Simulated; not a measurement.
# Zn2Br3: one candidate structure, part 2 of 3

Where does Zn2Br3 go from the start given, A-type sesquioxide type (P-3m1, No. 164)?

DFT PBE, scalar-relativistic, plane waves, PAW. Earlier steps stand in the parts before.

## Step 3: A loose first relaxation

input.yaml

```yaml
crystal:
  lattice:
    - [4.3965172601, 0.0, 0.0]
    - [-2.19825863, 3.8074956354, 0.0]
    - [0.0, 0.0, 6.8402667016]
  atoms:
    - { symbol: Zn, position: [0.3333333333, 0.6666666667, 0.245] }
    - { symbol: Zn, position: [0.6666666667, 0.3333333333, 0.755] }
    - { symbol: Br, position: [0.0, 0.0, 0.0] }
    - { symbol: Br, position: [0.3333333333, 0.6666666667, 0.645] }
    - { symbol: Br, position: [0.6666666667, 0.3333333333, 0.355] }
basis:
  ecutwfc: 420
kpoints:
  mp_grid: { grid: [6, 6, 4] }
hamiltonian:
  xc: pbe
scf:
  occupations: { method: gaussian, width: 0.1 }
  lower_state_search: "off"
output:
  forces: true
  stress: true
  eigenvalues: true
relax:
  adjacent_minimum: "off"
  f_tol: 0.04
  max_steps: 70
  cell: { stress_tol: 0.4 }
```

Launch:

```bash
dft run input.yaml --threads 1 --pin off --max-ram 2560MiB --backend cpu --events-out ev --progress --plain --runs-dir out
```

The log of the run:

```text
Warning: RAYON_NUM_THREADS=1 ignored (pool sized by the plan → 1); use --threads N
Engine: dft, x86_64-unknown-linux-gnu
Pseudopotentials: kind: paw
Pseudopotential: Zn, paw, valence charge 12, recommended cutoff 420 eV (normal), Zn.paw
Pseudopotential: Br, paw, valence charge 7, recommended cutoff 420 eV (normal), Br.paw
Functional definition: PBE
  parameter kappa = 0.804
  parameter beta = 0.06672455060314922
  exchange = pbe_x(kappa = kappa, mu = beta*pi^2/3)
  correlation = pbe_c(beta = beta)
Crystal: 5 atoms, lattice volume = 114.504 Å³
Basis set: ecut = 420 eV, 2261 PW (Γ), exchange–correlation on 60×60×96 points (8 copies of the dense FFT grid, shifted against one another)
Bands: 28, of which v1, the nominal top of the filled ones, is band 23 counted from 1 (22 counted from 0)
Symmetry: 12 space group operations
Space group: P-3m1 (ITA 164), of the structure as read, at distance tolerance 4.9e-5 Å
k-points: 24 of 144
Non-local potential: Zn, projectors of the file, l = 0: 2, l = 1: 2, l = 2: 3, l = 3: 1
Non-local potential: Br, projectors of the file, l = 0: 2, l = 1: 2, l = 2: 2
PAW form: soft (Blöchl's): semilocal exchange-correlation on the pseudo side does not see the compensation charge
PAW one-centre angular grid: Zn, 590 points (default); XC on 64 Gauss nodes
PAW one-centre angular grid: Br, 110 points (default); XC on 64 Gauss nodes
Initial density: superposition of atomic densities (neutral atoms: chi_scale 0, normalization atom), corrected by the library's trained network
Initial wavefunctions: pseudopotential atomic-orbital guess
Functional: x = pbe(κ = 0.804, μ = 0.2195149727645171), c = pbe(β = 0.06672455060314922)
SCF iter   1: F=—  HF=-14988.832867 eV  |F-HF|=—  |Δ(HF+E_count)|=         —  Δρ=3.49e-3  dr2=4.19e-2  ethr=1.77e-3  ⟨swp⟩=7.0  Hψ=3227  notcnv=0
preconditioner: auto → LDOS  [metal: Δε(μ)=0.020 eV  Ē_g=10.711 eV  σ=0.100 eV  W_gap=0.11  n_scr=22 (ndim 8)  ℏωp=23.3 eV  f_vac=0.028  D(μ)=2.69/eV (n_scr^D=22)  β→1.0]
SCF iter   2: F=—  HF=-14988.822081 eV  |F-HF|=—  |Δ(HF+E_count)|=   1.08e-2  Δρ=2.01e-3  dr2=6.34e-3  ethr=9.32e-5  ⟨swp⟩=2.2  Hψ=1435  notcnv=0  defer=12
SCF iter   3: F=—  HF=-14988.821828 eV  |F-HF|=—  |Δ(HF+E_count)|=   2.52e-4  Δρ=1.48e-3  dr2=3.05e-3  ethr=1.41e-5  ⟨swp⟩=2.1  Hψ=1082  notcnv=0  defer=12
SCF iter   4: F=—  HF=-14988.820750 eV  |F-HF|=—  |Δ(HF+E_count)|=   1.08e-3  Δρ=1.20e-3  dr2=8.05e-4  ethr=6.77e-6  ⟨swp⟩=2.0  Hψ=1113  notcnv=0  defer=12
SCF iter   5: F=—  HF=-14988.820336 eV  |F-HF|=—  |Δ(HF+E_count)|=   4.14e-4  Δρ=1.76e-4  dr2=1.91e-5  ethr=1.79e-6  ⟨swp⟩=2.0  Hψ=1042  notcnv=0  defer=12
SCF iter   6: F=—  HF=-14988.820319 eV  |F-HF|=—  |Δ(HF+E_count)|=   1.64e-5  Δρ=5.17e-5  dr2=2.31e-6  ethr=4.25e-8  ⟨swp⟩=2.0  Hψ=1155  notcnv=0  defer=12
SCF iter   7: F=—  HF=-14988.820320 eV  |F-HF|=—  |Δ(HF+E_count)|=   9.76e-7  Δρ=1.13e-5  dr2=2.20e-7  ethr=5.13e-9  ⟨swp⟩=2.0  Hψ=1137  notcnv=0  defer=13
SCF iter   8: F=-14988.820320 eV  HF=-14988.820320 eV  |F-HF|=1.36e-9  |Δ(HF+E_count)|=   6.90e-8  Δρ=2.80e-6  dr2=1.20e-8  ethr=2.22e-10  ⟨swp⟩=10.1  Hψ=3582  notcnv=0
SCF 1 converged in 8 iterations: F = -14988.820320 eV  dr2 = 1.20e-8
relax step   1: F+E_penalty+E_count = -14988.82032048 eV  Δ(F+E_penalty+E_count) = +0.000e0 eV  max|allowed force component| = 6.088e-1 eV/Å  Δτ_max = 0.0000 Å  P = +5.004 GPa  Ω = 114.504 Å³  (8 SCF iters, dr2 threshold 1.00e-7 eV, accepted)
Crystal: 5 atoms, lattice volume = 125.979 Å³
Basis set: ecut = 420 eV, 2429 PW (Γ), exchange–correlation on 60×60×96 points (8 copies of the dense FFT grid, shifted against one another)
Initial density: handed on by an earlier stage of this run
Initial wavefunctions: those handed on with the density
iter 1 solved again at ethr=1.47e-4 eV; its pass at ethr=3.10e-3 eV (dr2=6.60e-2 eV) is discarded
SCF iter   1: F=—  HF=-14989.138470 eV  |F-HF|=—  |Δ(HF+E_count)|=         —  Δρ=7.28e-3  dr2=6.59e-2  ethr=1.47e-4  ⟨swp⟩=1.0  Hψ=4265  notcnv=0
preconditioner: auto → LDOS  [metal: Δε(μ)=0.036 eV  Ē_g=10.274 eV  σ=0.100 eV  W_gap=0.20  n_scr=22 (ndim 8)  ℏωp=22.2 eV  f_vac=0.043  D(μ)=4.24/eV (n_scr^D=34)  β→1.0]
SCF iter   2: F=—  HF=-14989.127129 eV  |F-HF|=—  |Δ(HF+E_count)|=   1.13e-2  Δρ=5.89e-3  dr2=2.66e-2  ethr=1.46e-4  ⟨swp⟩=2.2  Hψ=1293  notcnv=0
SCF iter   3: F=—  HF=-14989.121887 eV  |F-HF|=—  |Δ(HF+E_count)|=   5.24e-3  Δρ=2.70e-3  dr2=1.22e-2  ethr=5.92e-5  ⟨swp⟩=2.1  Hψ=1413  notcnv=0  defer=5
SCF iter   4: F=—  HF=-14989.117334 eV  |F-HF|=—  |Δ(HF+E_count)|=   4.55e-3  Δρ=1.03e-3  dr2=3.68e-3  ethr=2.71e-5  ⟨swp⟩=2.0  Hψ=895  notcnv=0  defer=5
SCF iter   5: F=—  HF=-14989.116499 eV  |F-HF|=—  |Δ(HF+E_count)|=   8.36e-4  Δρ=4.73e-4  dr2=6.55e-4  ethr=8.18e-6  ⟨swp⟩=2.4  Hψ=1000  notcnv=0  defer=6
SCF iter   6: F=—  HF=-14989.116278 eV  |F-HF|=—  |Δ(HF+E_count)|=   2.21e-4  Δρ=9.45e-5  dr2=2.52e-5  ethr=1.46e-6  ⟨swp⟩=2.0  Hψ=1098  notcnv=0  defer=6
SCF iter   7: F=—  HF=-14989.116284 eV  |F-HF|=—  |Δ(HF+E_count)|=   6.47e-6  Δρ=2.47e-5  dr2=1.59e-6  ethr=5.59e-8  ⟨swp⟩=2.0  Hψ=1121  notcnv=0  defer=6
SCF iter   8: F=-14989.116284 eV  HF=-14989.116284 eV  |F-HF|=2.41e-8  |Δ(HF+E_count)|=   1.07e-7  Δρ=7.62e-6  dr2=9.00e-8  ethr=1.11e-9  ⟨swp⟩=8.8  Hψ=3877  notcnv=0
SCF 2 converged in 8 iterations: F = -14989.116284 eV  dr2 = 9.00e-8
relax step   2: F+E_penalty+E_count = -14989.11628428 eV  Δ(F+E_penalty+E_count) = -2.960e-1 eV  max|allowed force component| = 2.718e-1 eV/Å  Δτ_max = 0.1258 Å  P = +0.527 GPa  Ω = 125.979 Å³  energy of the carried Pulay correction = -3.021e-3 eV  (8 SCF iters, dr2 threshold 5.00e-7 eV, accepted)
Crystal: 5 atoms, lattice volume = 130.384 Å³
Basis set: ecut = 420 eV, 2563 PW (Γ), exchange–correlation on 60×60×96 points (8 copies of the dense FFT grid, shifted against one another)
iter 1 solved again at ethr=3.42e-5 eV; its pass at ethr=3.10e-3 eV (dr2=1.54e-2 eV) is discarded
SCF iter   1: F=—  HF=-14989.250773 eV  |F-HF|=—  |Δ(HF+E_count)|=         —  Δρ=3.28e-3  dr2=1.54e-2  ethr=3.42e-5  ⟨swp⟩=2.1  Hψ=4275  notcnv=0
preconditioner: auto → LDOS  [metal: Δε(μ)=0.090 eV  Ē_g=10.283 eV  σ=0.100 eV  W_gap=0.44  n_scr=22 (ndim 8)  ℏωp=21.8 eV  f_vac=0.040  D(μ)=3.62/eV (n_scr^D=22)  β→1.0]
SCF iter   2: F=—  HF=-14989.250328 eV  |F-HF|=—  |Δ(HF+E_count)|=   4.45e-4  Δρ=2.89e-3  dr2=1.11e-2  ethr=3.42e-5  ⟨swp⟩=2.0  Hψ=1268  notcnv=0
SCF iter   3: F=—  HF=-14989.246679 eV  |F-HF|=—  |Δ(HF+E_count)|=   3.65e-3  Δρ=7.09e-4  dr2=5.83e-4  ethr=2.46e-5  ⟨swp⟩=2.0  Hψ=1175  notcnv=0
SCF iter   4: F=—  HF=-14989.246433 eV  |F-HF|=—  |Δ(HF+E_count)|=   2.45e-4  Δρ=2.87e-4  dr2=8.45e-5  ethr=1.30e-6  ⟨swp⟩=2.2  Hψ=1356  notcnv=0
SCF iter   5: F=—  HF=-14989.246447 eV  |F-HF|=—  |Δ(HF+E_count)|=   1.35e-5  Δρ=8.71e-5  dr2=1.48e-5  ethr=1.88e-7  ⟨swp⟩=2.1  Hψ=1146  notcnv=0
SCF iter   6: F=—  HF=-14989.246448 eV  |F-HF|=—  |Δ(HF+E_count)|=   1.52e-6  Δρ=3.03e-5  dr2=2.13e-6  ethr=3.30e-8  ⟨swp⟩=2.0  Hψ=897  notcnv=0
SCF iter   7: F=-14989.246448 eV  HF=-14989.246448 eV  |F-HF|=2.55e-7  |Δ(HF+E_count)|=   1.21e-7  Δρ=9.92e-6  dr2=3.42e-7  ethr=1.11e-9  ⟨swp⟩=8.0  Hψ=3774  notcnv=0
SCF 3 converged in 7 iterations: F = -14989.246448 eV  dr2 = 3.42e-7
relax step   3: F+E_penalty+E_count = -14989.24644784 eV  Δ(F+E_penalty+E_count) = -1.302e-1 eV  max|allowed force component| = 2.940e-1 eV/Å  Δτ_max = 0.0323 Å  P = -0.614 GPa  Ω = 130.384 Å³  energy of the carried Pulay correction = -4.106e-3 eV  (7 SCF iters, dr2 threshold 5.00e-7 eV, accepted)
[... from here on, the SCF cycles and remarks between the steps are left out ...]
relax step   4: F+E_penalty+E_count = -14989.42474368 eV  Δ(F+E_penalty+E_count) = -1.783e-1 eV  max|allowed force component| = 2.947e-1 eV/Å  Δτ_max = 0.0631 Å  P = -1.197 GPa  Ω = 131.797 Å³  energy of the carried Pulay correction = -4.445e-3 eV  (8 SCF iters, dr2 threshold 5.00e-7 eV, accepted)
relax step   5: F+E_penalty+E_count = -14989.65329002 eV  Δ(F+E_penalty+E_count) = -2.285e-1 eV  max|allowed force component| = 2.198e-1 eV/Å  Δτ_max = 0.0969 Å  P = -1.400 GPa  Ω = 130.439 Å³  energy of the carried Pulay correction = -4.119e-3 eV  (8 SCF iters, dr2 threshold 5.00e-7 eV, accepted)
relax step   6: F+E_penalty+E_count = -14989.88375604 eV  Δ(F+E_penalty+E_count) = -2.305e-1 eV  max|allowed force component| = 1.149e-1 eV/Å  Δτ_max = 0.1436 Å  P = +0.007 GPa  Ω = 123.541 Å³  energy of the carried Pulay correction = -2.403e-3 eV  (8 SCF iters, dr2 threshold 5.00e-7 eV, accepted)
relax step   7: F+E_penalty+E_count = -14989.90663261 eV  Δ(F+E_penalty+E_count) = -2.288e-2 eV  max|allowed force component| = 7.173e-2 eV/Å  Δτ_max = 0.0253 Å  P = -0.625 GPa  Ω = 122.205 Å³  energy of the carried Pulay correction = -2.059e-3 eV  (7 SCF iters, dr2 threshold 5.00e-7 eV, accepted)
relax step   8: F+E_penalty+E_count = -14989.78110454 eV  Δ(F+E_penalty+E_count) = +1.255e-1 eV  max|allowed force component| = 6.985e-1 eV/Å  Δτ_max = 0.1250 Å  P = +1.996 GPa  Ω = 113.437 Å³  energy of the carried Pulay correction = +2.965e-4 eV  (7 SCF iters, dr2 threshold 5.00e-7 eV, rejected (line search))
relax step   9: F+E_penalty+E_count = -14989.91448697 eV  Δ(F+E_penalty+E_count) = -7.854e-3 eV  max|allowed force component| = 3.979e-2 eV/Å  Δτ_max = 0.0206 Å  P = +0.157 GPa  Ω = 121.025 Å³  energy of the carried Pulay correction = -1.753e-3 eV  (9 SCF iters, accepted)
relax step  10: F+E_penalty+E_count = -14990.02071169 eV  Δ(F+E_penalty+E_count) = -1.062e-1 eV  max|allowed force component| = 3.780e-2 eV/Å  Δτ_max = 0.0000 Å  P = +1.281 GPa  Ω = 121.025 Å³  stress off target by 3.50e0 GPa  SCF on the basis re-selected at this cell (its energy is not comparable with the rows above)  (7 SCF iters)
relax step  11: F+E_penalty+E_count = -14990.06403139 eV  Δ(F+E_penalty+E_count) = -4.332e-2 eV  max|allowed force component| = 7.317e-2 eV/Å  Δτ_max = 0.0064 Å  P = +0.709 GPa  Ω = 122.699 Å³  energy of the carried Pulay correction = -4.147e-4 eV  (6 SCF iters, dr2 threshold 5.00e-7 eV, accepted)
relax step  12: F+E_penalty+E_count = -14990.11153274 eV  Δ(F+E_penalty+E_count) = -4.750e-2 eV  max|allowed force component| = 7.104e-2 eV/Å  Δτ_max = 0.0121 Å  P = +0.318 GPa  Ω = 124.523 Å³  energy of the carried Pulay correction = -8.651e-4 eV  (6 SCF iters, dr2 threshold 5.00e-7 eV, accepted)
relax step  13: F+E_penalty+E_count = -14990.14809254 eV  Δ(F+E_penalty+E_count) = -3.656e-2 eV  max|allowed force component| = 6.056e-2 eV/Å  Δτ_max = 0.0279 Å  P = +0.153 GPa  Ω = 126.480 Å³  energy of the carried Pulay correction = -1.347e-3 eV  (6 SCF iters, dr2 threshold 5.00e-7 eV, accepted)
relax step  14: F+E_penalty+E_count = -14990.16160115 eV  Δ(F+E_penalty+E_count) = -1.351e-2 eV  max|allowed force component| = 9.929e-3 eV/Å  Δτ_max = 0.0638 Å  P = +0.042 GPa  Ω = 130.025 Å³  energy of the carried Pulay correction = -2.242e-3 eV  (7 SCF iters, dr2 threshold 5.00e-7 eV, accepted)
relax step  15: F+E_penalty+E_count = -14990.16241275 eV  Δ(F+E_penalty+E_count) = -8.116e-4 eV  max|allowed force component| = 2.283e-2 eV/Å  Δτ_max = 0.0121 Å  P = +0.004 GPa  Ω = 130.793 Å³  energy of the carried Pulay correction = -2.433e-3 eV  (8 SCF iters, accepted)
Basis set: ecut = 420 eV, 2565 PW (Γ), exchange–correlation on 54×54×144 points (8 copies of the dense FFT grid, shifted against one another)
iter 1 solved again at ethr=1.32e-6 eV; its pass at ethr=3.10e-3 eV (dr2=5.92e-4 eV) is discarded
SCF iter   1: F=—  HF=-14990.146371 eV  |F-HF|=—  |Δ(HF+E_count)|=         —  Δρ=1.07e-3  dr2=4.84e-5  ethr=1.32e-6  ⟨swp⟩=3.0  Hψ=5203  notcnv=0
preconditioner: auto → LDOS  [metal: Δε(μ)=0.053 eV  Ē_g=10.787 eV  σ=0.100 eV  W_gap=0.28  n_scr=36 (ndim 8)  ℏωp=21.8 eV  f_vac=0.085  D(μ)=2.64/eV (n_scr^D=12)  β→1.0]
SCF iter   2: F=—  HF=-14990.168262 eV  |F-HF|=—  |Δ(HF+E_count)|=   2.19e-2  Δρ=1.47e-4  dr2=2.50e-5  ethr=1.08e-7  ⟨swp⟩=2.0  Hψ=1214  notcnv=0
SCF iter   3: F=—  HF=-14990.168205 eV  |F-HF|=—  |Δ(HF+E_count)|=   5.67e-5  Δρ=1.09e-4  dr2=7.41e-6  ethr=5.55e-8  ⟨swp⟩=2.0  Hψ=1142  notcnv=0
SCF iter   4: F=—  HF=-14990.168246 eV  |F-HF|=—  |Δ(HF+E_count)|=   4.14e-5  Δρ=2.11e-5  dr2=2.90e-7  ethr=1.65e-8  ⟨swp⟩=2.0  Hψ=1113  notcnv=0
SCF iter   5: F=—  HF=-14990.168249 eV  |F-HF|=—  |Δ(HF+E_count)|=   2.34e-6  Δρ=6.87e-6  dr2=5.08e-8  ethr=6.45e-10  ⟨swp⟩=2.0  Hψ=1187  notcnv=0
SCF iter   6: F=-14990.168249 eV  HF=-14990.168249 eV  |F-HF|=8.47e-9  |Δ(HF+E_count)|=   2.74e-7  Δρ=1.39e-6  dr2=2.50e-9  ethr=7.11e-12  ⟨swp⟩=4.2  Hψ=3361  notcnv=0
SCF 16 converged in 6 iterations: F = -14990.168249 eV  dr2 = 2.50e-9
relax step  16: F+E_penalty+E_count = -14990.16824892 eV  Δ(F+E_penalty+E_count) = -5.836e-3 eV  max|allowed force component| = 2.395e-2 eV/Å  Δτ_max = 0.0000 Å  P = +0.070 GPa  Ω = 130.793 Å³  stress off target by 7.74e-2 GPa  SCF on the basis re-selected at this cell (its energy is not comparable with the rows above)  (6 SCF iters)
basis re-selected at this cell: Δ(F+E_penalty+E_count) = -5.836e-3 eV, ΔP = +0.066 GPa vs the last step (what re-selecting the basis moved, of the pressure what is left beyond the Pulay correction that the steps carried, after the strain that the cell walked since its last selection, with what the two solves' SCF thresholds leave and, on support functions, any second-order correction that the steps lacked; it is no measure of the basis error at this ecutwfc). The dense FFT grid was sized anew with the basis: this SCF ran on 27×27×72 points, the steps before it on 27×27×60, so part of this shift can come from that change (see relax.cell in the input reference). This SCF's stress stands 7.74e-2 GPa from its target on what of the cell is left free (relax.cell.stress_tol is 4.00e-1 GPa) and its largest allowed force component is 2.39e-2 eV/Å (relax.f_tol is 4.00e-2 eV/Å): within both
SCF converged after 6 iterations
Free energy (F): -14990.168249 eV
Harris-Foulkes:  -14990.168249 eV  (|F-HF|=8.47e-9)
Internal energy: -14990.155059 eV  (E = F + TS)
E sigma→0 (E₀):  -14990.161654 eV
Entropy (-TS):   -0.013190 eV (-2.638 meV/atom)
Fermi energy:    5.973755 eV
--- Per-component energies (eV) ---
  E_band       = -68.093128
  E_kinetic    = 658.360905
  E_local      = -5385.056814  (includes V_loc(G=0)·N_el)
  E_nonlocal   = 1443.732178
  E_hartree    = 2230.661125
  E_xc         = -1063.321245
  E_vxc        = -408.778764  (∫ρ·V_xc dr)
  E_paw        = -10401.040633  (= ΣΔE_a)
  E_vpaw       = -837.671574  (= ΣTr[D̂ρ^β])
  E_aug_tail   = -0.000706  (compensation charges beyond the density's cutoff)
  E_ewald      = -2473.489869
  E_smearing   = -0.013190  (= −TS)
  E_closure    = -0.000000  (closes the sum)
  Σ components = -14990.168249   (vs F -14990.168249, Δ=0.00e0)
--- Forces (eV/Å), atoms counted from 1 ---
  atom   1  Zn    -0.00000000    -0.00000000     0.00206295
  atom   2  Zn     0.00000000     0.00000000    -0.00206295
  atom   3  Br    -0.00000000     0.00000000     0.00000000
  atom   4  Br     0.00000000     0.00000000     0.02394899
  atom   5  Br    -0.00000000    -0.00000000    -0.02394899
  max |Σ_I F_I| component: 8.10e-18 eV/Å
--- Stress (GPa, compression-positive) ---
        0.066140      -0.000000       0.000000
       -0.000000       0.066140       0.000000
        0.000000       0.000000       0.077373
  P = ⅓ Tr σ = 0.0699 GPa (0.699 kbar)
--- Band table (eV; the first three rows and the last of 24) ---
  k-point 0: bands = ["-11.0481", "-10.4966", "-10.4133", "-1.9223", "-1.9223", "-1.9057", "-1.8474", "-1.8474", "-1.7799", "-1.6662", "-1.6662", "-1.6447", "-1.6447", "-0.7032", "0.5062", "2.3792", "2.3792", "2.6039", "2.7930", "2.7930", "2.8851", "2.8851", "5.0740", "7.2140", "8.0078", "10.3737", "10.3737", "10.5379"]
  k-point 1: bands = ["-11.0421", "-10.5404", "-10.3749", "-1.9282", "-1.9227", "-1.9227", "-1.8469", "-1.8469", "-1.7689", "-1.6662", "-1.6662", "-1.6447", "-1.6447", "-0.7477", "0.7004", "2.3312", "2.3769", "2.3769", "2.8077", "2.8077", "2.8727", "2.8727", "5.3605", "7.0183", "8.0279", "10.3528", "10.3528", "10.6098"]
  k-point 2: bands = ["-11.0359", "-10.5704", "-10.3506", "-1.9482", "-1.9232", "-1.9232", "-1.8465", "-1.8465", "-1.7605", "-1.6662", "-1.6662", "-1.6448", "-1.6448", "-0.7850", "0.9450", "2.0220", "2.3746", "2.3746", "2.8386", "2.8386", "2.8441", "2.8441", "5.6910", "6.7636", "8.0426", "10.3330", "10.3330", "10.6853"]
  k-point 23: bands = ["-10.4938", "-10.1187", "-10.1187", "-1.9232", "-1.8253", "-1.8026", "-1.8026", "-1.7165", "-1.6744", "-1.6744", "-1.6384", "-1.6237", "-1.6237", "-0.5222", "-0.5222", "0.2252", "0.7477", "0.7477", "1.2452", "2.0699", "2.0699", "2.2977", "6.7087", "6.7087", "9.7147", "10.6883", "10.6883", "10.9473"]
--- Relaxed structure (14 steps of the walk, 13 accepted, 2 SCFs on fresh bases) ---
  F+E_penalty+E_count = -14990.16824892 eV   max|allowed force component| = 2.395e-2 eV/Å   (the final SCF, on the basis selected at the relaxed cell)
  cell:  # Å, volume = 130.7932 Å³
    - [3.909265667591309, -2.566816792412817e-11, -4.705096806561431e-17]
    - [-1.9546328337734251, 3.385523378289241, 4.7050968065971036e-17]
    - [-7.320366351290367e-17, 4.226415483612346e-17, 9.882441015656177]
  atoms:
    - { symbol: Zn, position: [0.33333333333333337, 0.6666666666666667, 0.17891519480065138] }
    - { symbol: Zn, position: [0.6666666666666666, 0.3333333333333333, 0.8210848051993488] }
    - { symbol: Br, position: [-2.846571289376035e-34, -4.533201266876416e-34, 1.2838735652044664e-19] }
    - { symbol: Br, position: [0.3333333333333333, 0.6666666666666667, 0.6816938833706546] }
    - { symbol: Br, position: [0.6666666666666666, 0.3333333333333333, 0.3183061166293455] }
```

Wall time 45 s (1 thread of Intel Xeon 6975P-C (Granite Rapids), shared host); peak memory 0.46 GiB.

Relaxation path:

```csv
step,E - E(step 1) (eV/cell),largest force component (eV/Å),pressure (GPa),volume (Å³)
1,0.0000,0.6088,5.00,114.50
2,-0.2960,0.2718,0.53,125.98
3,-0.4261,0.2940,-0.61,130.38
4,-0.6044,0.2947,-1.20,131.80
5,-0.8330,0.2198,-1.40,130.44
6,-1.0634,0.1149,0.01,123.54
7,-1.0863,0.0717,-0.62,122.20
8,-0.9608,0.6985,2.00,113.44
9,-1.0942,0.0398,0.16,121.03
10,-1.2004,0.0378,1.28,121.03
11,-1.2437,0.0732,0.71,122.70
12,-1.2912,0.0710,0.32,124.52
13,-1.3278,0.0606,0.15,126.48
14,-1.3413,0.0099,0.04,130.02
15,-1.3421,0.0228,0.00,130.79
16,-1.3479,0.0239,0.07,130.79
```

Step 1 is the start. Steps 10, 16 each repeat the geometry before them on a plane-wave basis chosen anew, so the energy can jump there without any move. Step 8 was tried and not accepted.

|  | before | after | change |
| --- | --- | --- | --- |
| a (Å) | 4.397 | 3.909 | -11.1 % |
| b (Å) | 4.397 | 3.909 | -11.1 % |
| c (Å) | 6.840 | 9.882 | +44.5 % |
| volume (Å³/atom) | 22.90 | 26.16 | +14.2 % |
| shortest distance (Å) | 2.648 | 2.644 | -0.1 % |
| space group (0.01 Å) | P-3m1 | P-3m1 | same |

The end holds layers, chains or molecules that no bond joins, and this functional has no dispersion term, so the space between them comes out too large.

The run keeps the 12 symmetry operations of the start, so it could not have lowered the symmetry.

[end of part 2 of 3]
